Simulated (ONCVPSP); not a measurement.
**Si: generating and testing an ONCV potential**

Do these settings give a usable potential? It is generated, then checked for transferability, scattering, ghosts and hardness.

The numbers are computed with ONCVPSP 4.0.1.1 (patched build) (LDA (Perdew-Wang 92), scalar-relativistic, spin-unpolarised reference atom).

## 1. The atom and the settings

Typed settings, in words:

- element: silicon (Si, Z = 14)
- type: optimised norm-conserving Vanderbilt (ONCV)
- frozen core: [He]
- valence charge: 12
- reference configuration: 2s2 2p6 3s1.5 3p2.5
- partial waves: 2s+3s: rc 0.95 bohr, ncon 5, nbas 9, qcut 14.2 1/bohr, 2 projectors; 2p+3p: rc 0.80 bohr, ncon 4, nbas 8, qcut 15.6 1/bohr, 2 projectors; d scattering state at 0.33 Ha: rc 0.80 bohr, ncon 4, nbas 7, qcut 13.9 1/bohr, local
- local potential: the d channel
- core correction: Teter function, fcfact 3.25, rcfact 1.15

An earlier all-electron run gives the scale for the radii.

All-electron outer shells of the reference configuration (LDA (PZ), scalar-relativistic, ld1.x):

```
shell  level (eV)  outermost node (bohr)  outermost maximum (bohr)
   1s    -1779.31                      –                      0.07
   2s     -139.55                   0.15                      0.45
   2p      -96.41                      –                      0.39
   3s      -11.27                   0.72                      1.77
   3p       -4.47                   0.72                      2.11
```

## 2. The generation run

Si.dat

```
# ATOM AND REFERENCE CONFIGURATION
# atsym  z   nc   nv     iexc    psfile
  Si 14.00    1    4  -001012      upf
#
#   n    l    f
    1    0    2.00
    2    0    2.00
    2    1    6.00
    3    0    1.50
    3    1    2.50
#
# PSEUDOPOTENTIAL AND OPTIMIZATION
# lmax
    2
#
#   l,   rc,      ep,       ncon, nbas, qcut
    0    0.95    0.00    5    9   14.20
    1    0.80    0.00    4    8   15.60
    2    0.80    0.33    4    7   13.90
#
# LOCAL POTENTIAL
# lloc, lpopt,  rc(5),   dvloc0
    2    5    0.80    0.00
#
# VANDERBILT-KLEINMAN-BYLANDER PROJECTORs
# l, nproj, debl
    0    2    3.90
    1    2    0.60
    2    0    1.00
#
# MODEL CORE CHARGE
# icmod, fcfact, rcfact
    3    3.25    1.15
#
# LOG DERIVATIVE ANALYSIS
# epsh1, epsh2, depsh
   -7.00    5.00    0.04
#
# OUTPUT GRID
# rlmax, drl
    6.00    0.01
#
# TEST CONFIGURATIONS
# ncnf
    4
# nvcnf
#   n    l    f
    4
    2    0    2.00
    2    1    6.00
    3    0    2.00
    3    1    2.00
#
    4
    2    0    2.00
    2    1    6.00
    3    0    2.00
    3    1    1.00
#
    4
    2    0    2.00
    2    1    6.00
    3    0    2.00
    3    1    0.00
#
    4
    2    0    2.00
    2    1    6.00
    3    0    0.00
    3    1    0.00
#
```

The run is started by

```
$ oncvpsp.x < Si.dat > Si.out
```

Output in Si.out (without the consistency checks and plot data):

```text
ONCVPSP  (Optimized Norm-Conservinng Vanderbilt PSeudopotential)
scalar-relativistic version 4.0.1.1, modified

#   n    l    f        energy (Ha)
    1    0    2.00    -6.5388142E+01
    2    0    2.00    -5.1288907E+00
    2    1    6.00    -3.5434577E+00
    3    0    1.50    -4.1409988E-01
    3    1    2.50    -1.6389586E-01

Reference configufation results
  iterations    25
  all-electron total energy (Ha)   -2.88697301D+02

Begin loop to  construct optimized pseudo wave functions
and semi-local pseudopoentials for all angular momenta

Calculating optimized projector #   1

 for l=   0

    Fraction of norm inside rc  0.924202
    Optimizing pswf for qcut=  14.22 a_B^-1,  ecut= 101.07 Ha
    Residual kinetic energy error=  1.65D-06 Ha

    Energy error per electron        Cutoff
         Ha          eV             Ha
         0.01000     0.27211       24.38
         0.00100     0.02721       62.59
         0.00010     0.00272       78.95
         0.00001     0.00027       91.17

Calculating optimized projector #   2

 for l=   0

    Fraction of norm inside rc  0.045245
    Optimizing pswf for qcut=  14.22 a_B^-1,  ecut= 101.07 Ha
    Residual kinetic energy error=  7.98D-07 Ha

    Energy error per electron        Cutoff
         Ha          eV             Ha
         0.01000     0.27211       17.26
         0.00100     0.02721       47.71
         0.00010     0.00272       71.54
         0.00001     0.00027       87.19

Calculating optimized projector #   1

 for l=   1

    Fraction of norm inside rc  0.844727
    Optimizing pswf for qcut=  15.61 a_B^-1,  ecut= 121.78 Ha
    Residual kinetic energy error=  9.40D-05 Ha

    Energy error per electron        Cutoff
         Ha          eV             Ha
         0.01000     0.27211       89.98
         0.00100     0.02721      105.90
         0.00010     0.00272      122.27
         0.00001     0.00027      314.15

Calculating optimized projector #   2

 for l=   1

    Fraction of norm inside rc  0.024390
    Optimizing pswf for qcut=  15.61 a_B^-1,  ecut= 121.78 Ha
    Residual kinetic energy error=  1.76D-05 Ha

    Energy error per electron        Cutoff
         Ha          eV             Ha
         0.01000     0.27211       67.82
         0.00100     0.02721       91.37
         0.00010     0.00272      109.70
         0.00001     0.00027      127.72

   Wellstate for l =  2  n =  3
     eigenvalue =   0.3300
     asymptotic potential =   0.8300
     half-point radius =  4.1489

Calculating optimized projector #   1

 for l=   2

    Fraction of norm inside rc  0.010433
    Optimizing pswf for qcut=  13.88 a_B^-1,  ecut=  96.38 Ha
    Residual kinetic energy error=  2.40D-06 Ha

    Energy error per electron        Cutoff
         Ha          eV             Ha
         0.01000     0.27211       14.94
         0.00100     0.02721       37.34
         0.00010     0.00272       62.83
         0.00001     0.00027       83.95

Construct Vanderbilt / Kleinmman-Bylander projectors

B matrix Hermiticity error, ll=   0
   1   2    5.1433E-04

  Orthonormal projector coefficients  1.8504E+01  3.9788E+00

B matrix Hermiticity error, ll=   1
   1   2    2.7806E-04

  Orthonormal projector coefficients -1.1547E+01 -2.6101E+00

Model core correction analysis
  based on d2Exc/dn_idn_j

d2excae - all-electron derivatives

   -8.062891D-02   -7.478082D-02   -5.877882D-03   -3.104234D-03
   -7.478150D-02   -8.086925D-02   -6.187501D-03   -3.837284D-03
   -5.877854D-03   -6.187367D-03   -3.518080D-02   -2.775347D-02
   -3.104325D-03   -3.837384D-03   -2.775546D-02   -2.642648D-02

d2excps - pseudofunction derivatives with no core correction

   -8.154783D-02   -8.099837D-02   -6.170951D-03   -3.572399D-03
   -8.099839D-02   -8.436513D-02   -6.554412D-03   -3.972517D-03
   -6.171002D-03   -6.554320D-03   -3.521500D-02   -2.778339D-02
   -3.572524D-03   -3.972650D-03   -2.778539D-02   -2.643206D-02

rms 2nd derivative error    2.388676E-03

rmatch, rhocmatch    0.1887  120.5617

Teter function model core charge with specified parameters

d2excps - pseudofunction derivatives with core correction

   -7.863951D-02   -7.966204D-02   -5.910104D-03   -3.495646D-03
   -7.966177D-02   -8.354444D-02   -6.435943D-03   -3.925972D-03
   -5.910045D-03   -6.435838D-03   -3.519158D-02   -2.777658D-02
   -3.495746D-03   -3.926098D-03   -2.777858D-02   -2.642942D-02

rms 2nd derivative error    1.923647E-03

Pseudoatom total energy -100.600469

Diagnostic tests using Vanderbilt-Kleinman-Bylander pseudopotentials
  1 or more projectors used as specified by nproj input data

   l    rcore       rmatch      e in        delta e   norm test  slope test

   0   0.9545553   0.9835377  -5.1288907   0.0000084   1.0001810   1.0001739
   0   0.9545553   0.9835377  -0.4140999   0.0000150   1.0000669   1.0000553

   1   0.8025270   0.8268935  -3.5434577  -0.0000459   1.0001753   1.0002127
   1   0.8025270   0.8268935  -0.1638959   0.0000144   1.0001195   1.0001245

   2   0.8025270   0.8268935   0.3300000   0.0000666   1.0000029   1.0000029

 Testing for bound ghosts
   n   l    E NL Schr. Eq   E Basis Diag.   E Cutoff

   1   0       -5.128882       -5.128861    383.89
   2   0       -0.414085       -0.124278    383.89

   2   1       -3.543504       -3.542594    470.21
   3   1       -0.163881        0.677122    470.21

 Testing for highly-localized positive-energy ghosts
       l    <radius>/rc     E Basis Diag.   E Cutoff

Test configuration 0

   n   l     f        eae           eps        diff
   1   0  2.0000  -65.38814226
   2   0  2.0000   -5.12889068   -5.12888232    8.36D-06
   2   1  6.0000   -3.54345769   -3.54350360   -4.59D-05
   3   0  1.5000   -0.41409988   -0.41408491    1.50D-05
   3   1  2.5000   -0.16389586   -0.16388141    1.44D-05

    Total energies and differences
      AE_ref= -2.88697301D+02  AE_tst= -2.88697301D+02  dif=  0.00D+00
      PS_ref= -1.00600469D+02  PS_tst= -1.00600469D+02  dif= -1.14D-13
      PSP excitation error=  1.14D-13

Test configuration 1

   n   l     f        eae           eps        diff
   1   0  2.0000  -65.35727083
   2   0  2.0000   -5.09873440   -5.09839849    3.36D-04
   2   1  6.0000   -3.51356899   -3.51306016    5.09D-04
   3   0  2.0000   -0.39979966   -0.39978327    1.64D-05
   3   1  2.0000   -0.15298098   -0.15295931    2.17D-05

    Total energies and differences
      AE_ref= -2.88697301D+02  AE_tst= -2.88821565D+02  dif= -1.24D-01
      PS_ref= -1.00600469D+02  PS_tst= -1.00724737D+02  dif= -1.24D-01
      PSP excitation error=  4.06D-06

Test configuration 2

   n   l     f        eae           eps        diff
   1   0  2.0000  -65.71359614
   2   0  2.0000   -5.44802722   -5.44762628    4.01D-04
   2   1  6.0000   -3.86347150   -3.86236449    1.11D-03
   3   0  2.0000   -0.70200597   -0.70197417    3.18D-05
   3   1  1.0000   -0.43168027   -0.43161003    7.02D-05

    Total energies and differences
      AE_ref= -2.88697301D+02  AE_tst= -2.88534085D+02  dif=  1.63D-01
      PS_ref= -1.00600469D+02  PS_tst= -1.00437284D+02  dif=  1.63D-01
      PSP excitation error=  3.17D-05

Test configuration 3

   n   l     f        eae           eps        diff
   1   0  2.0000  -66.16404174
   2   0  2.0000   -5.88265798   -5.88222245    4.36D-04
   2   1  6.0000   -4.29934030   -4.29711608    2.22D-03
   3   0  2.0000   -1.05319112   -1.05312589    6.52D-05

    Total energies and differences
      AE_ref= -2.88697301D+02  AE_tst= -2.87942142D+02  dif=  7.55D-01
      PS_ref= -1.00600469D+02  PS_tst= -9.98454357D+01  dif=  7.55D-01
      PSP excitation error=  1.26D-04

Test configuration 4

psatom: WARNING lschvkbb convergence error n,l,iter=   3   1   5
ea(ii),et,emin,emax -1.944648E-01 -2.139113E-01 -2.139113E-01 -2.139113E-01
run_config: WARNING for fully non-local PS atom, stg. 1
 WARNING no output for configuration 5
```

Run time: 4.5 s. Hardware: 1 thread of Neoverse-N1, shared host.

All-electron and pseudo partial waves u(r) = r·R(r), from the program's wave files:

```csv
r (bohr),2s AE,2s PS,2p AE,2p PS
0.047,-0.6189,0.2002,0.1402,0.0541
0.095,-0.4876,0.4005,0.4159,0.2097
0.142,-0.0977,0.5884,0.6928,0.4341
0.190,0.3383,0.7670,0.9304,0.6984
0.237,0.7091,0.9243,1.1038,0.9511
0.285,0.9989,1.0618,1.2212,1.1674
0.332,1.1933,1.1692,1.2847,1.3156
0.380,1.3129,1.2483,1.3076,1.3948
0.427,1.3664,1.2940,1.2980,1.4065
0.475,1.3711,1.3085,1.2640,1.3654
0.522,1.3403,1.2941,1.2142,1.2919
0.570,1.2836,1.2541,1.1519,1.2004
0.617,1.2117,1.1952,1.0840,1.1082
0.665,1.1284,1.1207,1.0110,1.0195
0.712,1.0422,1.0391,0.9385,0.9402
0.760,0.9530,0.9521,0.8651,0.8651
0.807,0.8672,0.8669,0.7953,0.7951
0.855,0.7830,0.7828,0.7269,0.7268
0.902,0.7050,0.7049,0.6634,0.6633
0.950,0.6307,0.6306,0.6025,0.6024
0.997,0.5635,0.5634,0.5469,0.5468
1.045,0.5006,0.5005,0.4943,0.4942
1.092,0.4447,0.4446,0.4468,0.4468
1.140,0.3930,0.3929,0.4024,0.4023
1.187,0.3474,0.3474,0.3625,0.3625
1.235,0.3057,0.3057,0.3254,0.3254
```

Densities times 4π (e/bohr³); a dash where the program caps the true core:

```csv
r (bohr),pseudo valence,true core,model core
0.047,46.86,–,337.2
0.142,94.03,422,95.15
0.237,131.1,33.97,4.806
0.332,122.2,2.871,0.001577
0.427,85.25,0.2488,7.988e-05
0.522,49.75,0.02249,5.22e-05
0.617,27.02,0.002068,1.74e-05
0.712,14.73,0.0001949,0
0.807,8.203,1.868e-05,0
0.902,4.672,1.817e-06,0
0.997,2.8,1.864e-07,0
1.092,1.82,0,0
1.187,1.306,0,0
```

## 3. The configuration tests of the same run

1 test gave no usable energy difference (2s2 2p6 3s0 3p0).

Excitation and ionisation energies from 2s2 2p6 3s1.5 3p2.5, with the error of the potential.

| valence configuration | charge | ΔE all-electron (eV) | error AE − PS (meV) |
| --- | --- | --- | --- |
| 2s2 2p6 3s2 3p2 | 0 | -3.381 | +0.1 |
| 2s2 2p6 3s2 3p1 | +1 | 4.441 | +0.9 |
| 2s2 2p6 3s2 3p0 | +2 | 20.549 | +3.4 |

## 4. Scattering by logarithmic derivatives

Taken from the files of the generation run. The phase is arctan(r·R′/R) of the radial function R, unwrapped, with energies in Ha. A pole is an energy at which the radial function vanishes at the test radius. The pseudo phase is shifted by a multiple of π to meet the all-electron one at the reference energy. Levels narrower than the energy grid can be missing from the poles. The last column is the largest difference on the grid between −0.5 and +0.5 Ha.

| channel | radius (bohr) | reference (Ha) | poles AE | poles PS | window around the reference with phases within 0.05 rad (Ha) | largest difference near zero (rad) |
| --- | --- | --- | --- | --- | --- | --- |
| s | 0.97 | -0.41 | -3.97 | -3.97 | the whole range | 0.000 |
| p | 0.81 | -0.16 | -1.50 | -1.50 | the whole range | 0.000 |
| d | 0.81 | 0.33 | none | none | the whole range | 0.000 |

Phases (rad) along the scan:

```csv
E (Ha),s AE,s PS,p AE,p PS
-6.96,0.391,0.391,0.627,0.627
-6.32,-0.294,-0.294,0.387,0.388
-5.68,-0.965,-0.965,0.025,0.026
-5.04,-1.312,-1.312,-0.429,-0.429
-4.40,-1.491,-1.491,-0.836,-0.836
-3.76,-1.603,-1.603,-1.118,-1.118
-3.12,-1.683,-1.683,-1.304,-1.304
-2.48,-1.750,-1.750,-1.433,-1.433
-1.84,-1.812,-1.812,-1.529,-1.529
-1.20,-1.874,-1.874,-1.605,-1.605
-0.56,-1.942,-1.942,-1.670,-1.670
0.08,-2.021,-2.021,-1.729,-1.729
0.72,-2.121,-2.121,-1.786,-1.786
1.36,-2.252,-2.252,-1.844,-1.844
2.00,-2.433,-2.433,-1.907,-1.907
2.64,-2.687,-2.687,-1.978,-1.978
3.28,-3.021,-3.021,-2.062,-2.062
3.92,-3.390,-3.389,-2.166,-2.164
4.56,-3.711,-3.711,-2.298,-2.296
```

## 5. Convergence and ghost test

From the same output: the cutoffs (Ha) at which the residual kinetic energy of the hardest occupied pseudo-wave falls to 1 and 0.1 mHa per electron are 106 Ha and 122 Ha.

The program's own ghost test: no bound ghost flagged; no localised positive-energy state flagged.

Cutoff (Ha) at which the first wave of each channel reaches a given error (Ha per electron):

```csv
error,s,p,d
1.0e-02,24.4,90.0,14.9
3.2e-03,51.2,98.9,25.2
1.0e-03,62.6,105.9,37.3
3.2e-04,71.7,113.6,50.4
1.0e-04,78.9,122.3,62.8
3.2e-05,85.8,214.4,73.8
1.0e-05,91.2,314.2,83.9
```

## 6. Summary of results

| quantity | value |
| --- | --- |
| cutoffs for 1 and 0.1 mHa per electron, occupied waves | 106 Ha and 122 Ha |
| bound ghosts | none found |
| GHOST(+) flags | none at low energy |
| largest test error (AE − PS) | +3.4 meV, for 2s2 2p6 3s2 3p0 (1 test unsolved) |
| largest phase difference near zero energy, channels read | 0.000 rad |
| rms error of d²Exc/dn², without and with the model core | 2.39 and 1.92 mHa |

**Reading.** By total energies transferability is very good where solved: the largest error is 3.4 meV on 20.5 eV, for 2s2 2p6 3s2 3p0. Of the tests 1 gave no usable energy difference, which is a warning in itself. It counts as very hard, with 106 Ha needed at the looser tolerance. At the looser tolerance the 2p wave is the slowest; 3p needs 91 Ha. It is free of bound ghosts as far as tested. Near zero energy the phases of the channels with partial waves agree within 0.001 rad. All of this concerns the isolated atom, not yet a solid.
